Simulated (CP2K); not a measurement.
# CH4AlNO (SMILES C1[NH][AlH][O]1): PBE0/TZV2P-MOLOPT-PBE0-GTH (core potential), part 2 of 2

CP2K 2026.2.

### 3 The distorted shape at the same level

Contents of gas.inp:

```
&FORCE_EVAL
    METHOD QS
    &DFT
        BASIS_SET_FILE_NAME BASIS_MOLOPT_UZH
        BASIS_SET_FILE_NAME BASIS_ADMM_UZH
        POTENTIAL_FILE_NAME POTENTIAL_UZH
        &QS
            METHOD GPW
            EPS_DEFAULT 1.0E-10
        &END QS
        &MGRID
            CUTOFF 400
            REL_CUTOFF 50
            NGRIDS 4
        &END MGRID
        &POISSON
            PERIODIC NONE
            POISSON_SOLVER MULTIPOLE
        &END POISSON
        &SCF
            SCF_GUESS ATOMIC
            EPS_SCF 1.0E-06
            MAX_SCF 80
            ADDED_MOS 5
            &DIAGONALIZATION
                ALGORITHM STANDARD
            &END DIAGONALIZATION
            &MIXING
                METHOD DIRECT_P_MIXING
                ALPHA 0.4
            &END MIXING
        &END SCF
        &XC
            &XC_FUNCTIONAL
                &PBE
                    SCALE_X 0.75
                    SCALE_C 1.0
                &END PBE
            &END XC_FUNCTIONAL
            &HF
                FRACTION 0.25
                &SCREENING
                    EPS_SCHWARZ 1.0E-09
                &END SCREENING
                &MEMORY
                    MAX_MEMORY 1050
                &END MEMORY
            &END HF
        &END XC
        &AUXILIARY_DENSITY_MATRIX_METHOD
            ADMM_TYPE ADMMS
            EXCH_CORRECTION_FUNC PBEX
        &END AUXILIARY_DENSITY_MATRIX_METHOD
        &PRINT
            &MOMENTS
                PERIODIC F
                REFERENCE COM
                MAX_MOMENT 1
            &END MOMENTS
            &MO ON
                ENERGIES T
                OCCUPATION_NUMBERS T
                NDIGITS 6
                &EACH
                    QS_SCF 0
                &END EACH
                ADD_LAST NUMERIC
            &END MO
            &HIRSHFELD OFF
            &END HIRSHFELD
        &END PRINT
    &END DFT
    &SUBSYS
        &CELL
            ABC 9.2 12.5 9.4
            PERIODIC NONE
        &END CELL
        &COORD
            C      4.318400     8.343416     4.256000
            N      5.149300     7.834516     5.350700
            Al     4.608500     6.221916     4.905100
            O      3.751900     7.152316     3.721000
            H      4.904800     8.858316     3.482500
            H      3.519900     9.012416     4.605300
            H      5.680100     8.468416     5.917500
            H      4.842316     3.487584     5.569109
        &END COORD
        &KIND C
            BASIS_SET ORB TZV2P-MOLOPT-PBE0-GTH-q4
            BASIS_SET AUX_FIT admm-tzp-q4
            POTENTIAL GTH-PBE0-q4
        &END KIND
        &KIND N
            BASIS_SET ORB TZV2P-MOLOPT-PBE0-GTH-q5
            BASIS_SET AUX_FIT admm-tzp-q5
            POTENTIAL GTH-PBE0-q5
        &END KIND
        &KIND Al
            BASIS_SET ORB TZV2P-MOLOPT-PBE0-GTH-q3
            BASIS_SET AUX_FIT admm-tzp-q3
            POTENTIAL GTH-PBE0-q3
        &END KIND
        &KIND O
            BASIS_SET ORB TZV2P-MOLOPT-PBE0-GTH-q6
            BASIS_SET AUX_FIT admm-tzp-q6
            POTENTIAL GTH-PBE0-q6
        &END KIND
        &KIND H
            BASIS_SET ORB TZV2P-MOLOPT-PBE0-GTH-q1
            BASIS_SET AUX_FIT admm-tzp-q1
            POTENTIAL GTH-PBE0-q1
        &END KIND
    &END SUBSYS
&END FORCE_EVAL

&GLOBAL
    PROJECT_NAME gas
    RUN_TYPE ENERGY
    PRINT_LEVEL MEDIUM
&END GLOBAL
```

The run is started by

```sh
$ OMP_NUM_THREADS=1 cp2k.psmp gas.inp > gas.out
```

What it wrote:

```text
CP2K| version string:                                       CP2K version 2026.2
 CP2K| Input file name                                                   gas.inp

 GLOBAL| Basis set file name                                    BASIS_MOLOPT_UZH
 GLOBAL| Potential file name                                       POTENTIAL_UZH
 GLOBAL| Coordinate file name                                      __STD_INPUT__
 GLOBAL| Method name                                                        CP2K
 GLOBAL| Project name                                                        gas
 GLOBAL| Run type                                                         ENERGY
 GLOBAL| FFT library                                                       FFTW3
 GLOBAL| Diagonalization library                                       ScaLAPACK
 GLOBAL| Global print level                                               MEDIUM
 GLOBAL| Total number of message passing processes                             1
 GLOBAL| Number of threads for this process                                    1
 GLOBAL| CPU model name                                                  UNKNOWN

 CELL| Volume [angstrom^3]:                                          1081.000000
 CELL| Vector a [angstrom]:       9.200     0.000     0.000   |a| =     9.200000
 CELL| Vector b [angstrom]:       0.000    12.500     0.000   |b| =    12.500000
 CELL| Vector c [angstrom]:       0.000     0.000     9.400   |c| =     9.400000
 CELL| Angle (b,c), alpha [degree]:                                    90.000000
 CELL| Angle (a,c), beta  [degree]:                                    90.000000
 CELL| Angle (a,b), gamma [degree]:                                    90.000000
 CELL| Numerically orthorhombic:                                             YES
 CELL| Periodicity                                                          NONE

 GENERATE|  Preliminary Number of Bonds generated:                             0
 GENERATE|  Achieved consistency in connectivity generation.

 PW_GRID| Information for grid number                                          1
 PW_GRID| Cutoff [a.u.]                                                     20.4
 PW_GRID| spherical cutoff:                                                   NO
 PW_GRID|   Bounds   1              0      49                Points:          50
 PW_GRID|   Bounds   2              0      49                Points:          50
 PW_GRID|   Bounds   3              0      49                Points:          50
 PW_GRID| Volume element (a.u.^3)  0.5836E-01     Volume (a.u.^3)      7294.9497
 PW_GRID| Grid span                                                    HALFSPACE

 DFT| Spin restricted Kohn-Sham (RKS) calculation                            RKS
 DFT| Multiplicity                                                             1
 DFT| Number of spin states                                                    1
 DFT| Charge                                                                   0
 DFT| Self-interaction correction (SIC)                                       NO
 DFT| Cutoffs: density                                              1.000000E-10
 DFT|          gradient                                             1.000000E-10
 DFT|          tau                                                  1.000000E-10
 DFT|          cutoff_smoothing_range                               0.000000E+00
 DFT| XC density smoothing                                                  NONE
 DFT| XC derivatives                                                          PW

 FUNCTIONAL| PBE:

 QS| Method:                                                                 GPW
 QS| Density plane wave grid type                        NON-SPHERICAL FULLSPACE
 QS| Number of grid levels:                                                    4
 QS| Density cutoff [a.u.]:                                                200.0
 QS| Multi grid cutoff [a.u.]: 1) grid level                               200.0
 QS|                           2) grid level                                66.7
 QS|                           3) grid level                                22.2
 QS|                           4) grid level                                 7.4
 QS| Grid level progression factor:                                          3.0
 QS| Relative density cutoff [a.u.]:                                        25.0
 QS| Interaction thresholds: eps_pgf_orb:                                1.0E-05
 QS|                         eps_filter_matrix:                          0.0E+00
 QS|                         eps_core_charge:                            1.0E-12
 QS|                         eps_rho_gspace:                             1.0E-10
 QS|                         eps_rho_rspace:                             1.0E-10
 QS|                         eps_gvg_rspace:                             1.0E-05
 QS|                         eps_ppl:                                    1.0E-02
 QS|                         eps_ppnl:                                   1.0E-07

 ADMM| Specific ADMM type specified                                        ADMMS
 ADMM| Density matrix purification method                                   NONE
 ADMM| Orbital projection with charge constrain
 ADMM| Use Merlot (2014) scaling model
 ADMM| eps_filter                                                0.000000000
 ADMM| Exchange functional in correction term                               PBEX

 ATOMIC KIND INFORMATION

  1. Atomic kind: C                                     Number of atoms:       1

     Orbital Basis Set                                  TZV2P-MOLOPT-PBE0-GTH-q4

[... 266 lines left out ...]
 Energy components [Hartree]           Total Energy ::           -5.286898937343
[... 1 line left out ...]
                                     Kinetic Energy ::            3.387679417455
[... 2 lines left out ...]
                                        Core Energy ::           -8.303638385404
[... 1 line left out ...]
                                     Coulomb Energy ::            4.396427789578
[... 1 line left out ...]
                       Local Pseudopotential Energy ::          -12.404103175788
[... 22 lines left out ...]
                  Iteration          Convergence                     Energy [au]
[... 10 lines left out ...]
                                        Band Energy ::           -2.056951815210
[... 1 line left out ...]
                                   Potential Energy ::          -16.292253601506
[... 2 lines left out ...]
                                          XC Energy ::           -2.162969806252
[... 1 line left out ...]
                       Total Pseudopotential Energy ::          -22.324929119247
[... 1 line left out ...]
                    Nonlocal Pseudopotential Energy ::            0.943271732310
[... 29 lines left out ...]
 Energy components [Hartree]           Total Energy ::           -1.867604601085
[... 1 line left out ...]
                                     Kinetic Energy ::            0.690555487431
[... 2 lines left out ...]
                                        Core Energy ::           -2.747900042491
[... 1 line left out ...]
                                     Coulomb Energy ::            1.482630637141
[... 1 line left out ...]
                       Local Pseudopotential Energy ::           -3.979070935167
[... 22 lines left out ...]
                  Iteration          Convergence                     Energy [au]
[... 9 lines left out ...]
                                        Band Energy ::           -3.000271131269
[... 1 line left out ...]
                                   Potential Energy ::          -27.442700449037
[... 2 lines left out ...]
                                          XC Energy ::           -3.155230386310
[... 1 line left out ...]
                       Total Pseudopotential Energy ::          -37.964208745851
[... 1 line left out ...]
                    Nonlocal Pseudopotential Energy ::            1.305173118005
[... 27 lines left out ...]
 Energy components [Hartree]           Total Energy ::           -0.423911938253
[... 1 line left out ...]
                                     Kinetic Energy ::            0.469220914053
[... 2 lines left out ...]
                                        Core Energy ::           -0.480109948764
[... 1 line left out ...]
                                     Coulomb Energy ::            0.303291533770
[... 1 line left out ...]
                       Local Pseudopotential Energy ::           -0.967298099767
[... 21 lines left out ...]
  Step     Update method      Time    Convergence         Total energy    Change
[... 4 lines left out ...]
  Decoupling Energy:                                              -0.0001651190
[... 3 lines left out ...]
  Decoupling Energy:                                               0.0002284845
[... 3 lines left out ...]
  Decoupling Energy:                                               0.0002965085
[... 3 lines left out ...]
  Decoupling Energy:                                               0.0003569627
[... 3 lines left out ...]
  Decoupling Energy:                                               0.0003545442
[... 3 lines left out ...]
  Decoupling Energy:                                               0.0003527907
[... 3 lines left out ...]
  Decoupling Energy:                                               0.0003527658
[... 3 lines left out ...]
  Decoupling Energy:                                               0.0003527791
[... 3 lines left out ...]
  Decoupling Energy:                                               0.0003527810
[... 2 lines left out ...]
  *** SCF run converged in    18 steps ***

  Electronic density on regular grids:        -22.0000000002       -0.0000000002
  Core density on regular grids:               21.9999999982       -0.0000000018
  Total charge density on r-space grids:       -0.0000000019
  Total charge density g-space grids:          -0.0000000019

  Overlap energy of the core charge distribution:               0.00000070400981
  Self energy of the core charge distribution:                -90.38954402768775
  Core Hamiltonian energy:                                     26.26712783205726
  Hartree energy:                                              38.03916462860418
  Exchange-correlation energy:                                 -7.61874648788242
  Hartree-Fock Exchange energy:                                -2.26439817490911

  Total energy:                                               -35.96639552580803

 MO| EIGENVALUES AND OCCUPATION NUMBERS
 MO|
 MO|  Index      Eigenvalue [a.u.]        Eigenvalue [eV]             Occupation
 MO|      1              -1.053339             -28.662819               2.000000
 MO|      2              -0.881395             -23.983967               2.000000
 MO|      3              -0.659518             -17.946389               2.000000
[... 12 lines of this table left out ...]
 MO|     16               0.094337               2.567034               0.000000
 MO| Sum:                                                              22.000000
 MO| E(Fermi):           -0.264377 a.u.         -7.194053 eV
 MO| Band gap:            0.153118 a.u.          4.166563 eV

 !-----------------------------------------------------------------------------!
                     Mulliken Population Analysis

 #  Atom  Element  Kind  Atomic population                           Net charge
       1     C        1          3.879651                              0.120349
       2     N        2          5.409195                             -0.409195
       3     Al       3          2.373812                              0.626188
[... 4 lines of this table left out ...]
       8     H        5          1.065341                             -0.065341
 # Total charge                             22.000000                 -0.000000

 !-----------------------------------------------------------------------------!

 ELECTRIC/MAGNETIC MOMENTS
  Reference Point [Bohr]              8.47339925     13.51552583      8.73764741
  Charges
    Electronic=    -22.00000000    Core=    22.00000000    Total=    -0.00000000
  Dipoles are based on the traditional operator.
  Dipole moment [Debye]
    X=  0.1068724E+01 Y=  0.1845271E+01 Z=  0.1059600E+01  Total=      2.3811649

 ENERGY| Total FORCE_EVAL ( QS ) energy [hartree]            -35.966395525808032

 MEMORY| Estimated peak process memory [MiB]                                1108

 -------------------------------------------------------------------------------
 ----                             MULTIGRID INFO                            ----
 -------------------------------------------------------------------------------
 count for grid        1:          80464          cutoff [a.u.]          200.00
 count for grid        2:          47219          cutoff [a.u.]           66.67
 count for grid        3:          32992          cutoff [a.u.]           22.22
 count for grid        4:          10354          cutoff [a.u.]            7.41
 total gridlevel count  :         171029

 -------------------------------------------------------------------------------
 -                                                                             -
 -                                T I M I N G                                  -
 -                                                                             -
 -------------------------------------------------------------------------------
 SUBROUTINE                       CALLS  ASD         SELF TIME        TOTAL TIME
                                MAXIMUM       AVERAGE  MAXIMUM  AVERAGE  MAXIMUM
 CP2K                                 1  1.0    0.141    0.141   64.435   64.435
 qs_energies                          1  2.0    0.000    0.000   63.433   63.433
 scf_env_do_scf                       1  3.0    0.000    0.000   62.913   62.913
 scf_env_do_scf_inner_loop           18  4.0    0.002    0.002   62.913   62.913
 qs_ks_update_qs_env                 18  5.0    0.000    0.000   58.591   58.591
 rebuild_ks_matrix                   18  6.0    0.000    0.000   58.589   58.589
 qs_ks_build_kohn_sham_matrix        18  7.0    0.002    0.002   58.589   58.589
 qs_vxc_create                       36  8.0    0.001    0.001   40.816   40.816
 xc_vxc_pw_create                    36  9.0    0.388    0.388   40.816   40.816
 fft_wrap_pw1pw2                    600 10.8    0.010    0.010   31.863   31.863
 fft_wrap_pw1pw2_200                381 12.2    3.228    3.228   30.910   30.910
 xc_rho_set_and_dset_create          36 10.0    0.285    0.285   25.911   25.911
 xc_pw_derive                       216 11.0    0.002    0.002   19.042   19.042
 xc_functional_eval                  36 11.0    0.000    0.000   18.239   18.239
 pbe_lda_eval                        36 12.0   18.239   18.239   18.239   18.239
 -------------------------------------------------------------------------------

 -------------------------------------------------------------------------------
```

It took 65 s on 1 thread of Arm Neoverse V1, shared host; peak memory 1.1 GiB.

### 4 Results

This closing draws on all 2 parts.

At PBE0/TZV2P-MOLOPT-PBE0-GTH (core potential):

```
                                                          quantity         value
                                         first shape: total energy  -36.08139 Eh
                                        first shape: dipole moment        1.94 D
                                          first shape: HOMO energy      -6.79 eV
                                          first shape: LUMO energy      -0.37 eV
                                        first shape: HOMO–LUMO gap       6.42 eV
                                     distorted shape: total energy  -35.96640 Eh
                                    distorted shape: dipole moment        2.38 D
                                      distorted shape: HOMO energy      -7.19 eV
                                      distorted shape: LUMO energy      -3.03 eV
                                    distorted shape: HOMO–LUMO gap       4.17 eV
energy change with the Al3–H8 bond stretched from 1.569 to 2.823 Å      3.129 eV
```

In words: With the Al3–H8 bond stretched from 1.569 to 2.823 Å the energy rises by 3.13 eV (302 kJ/mol).
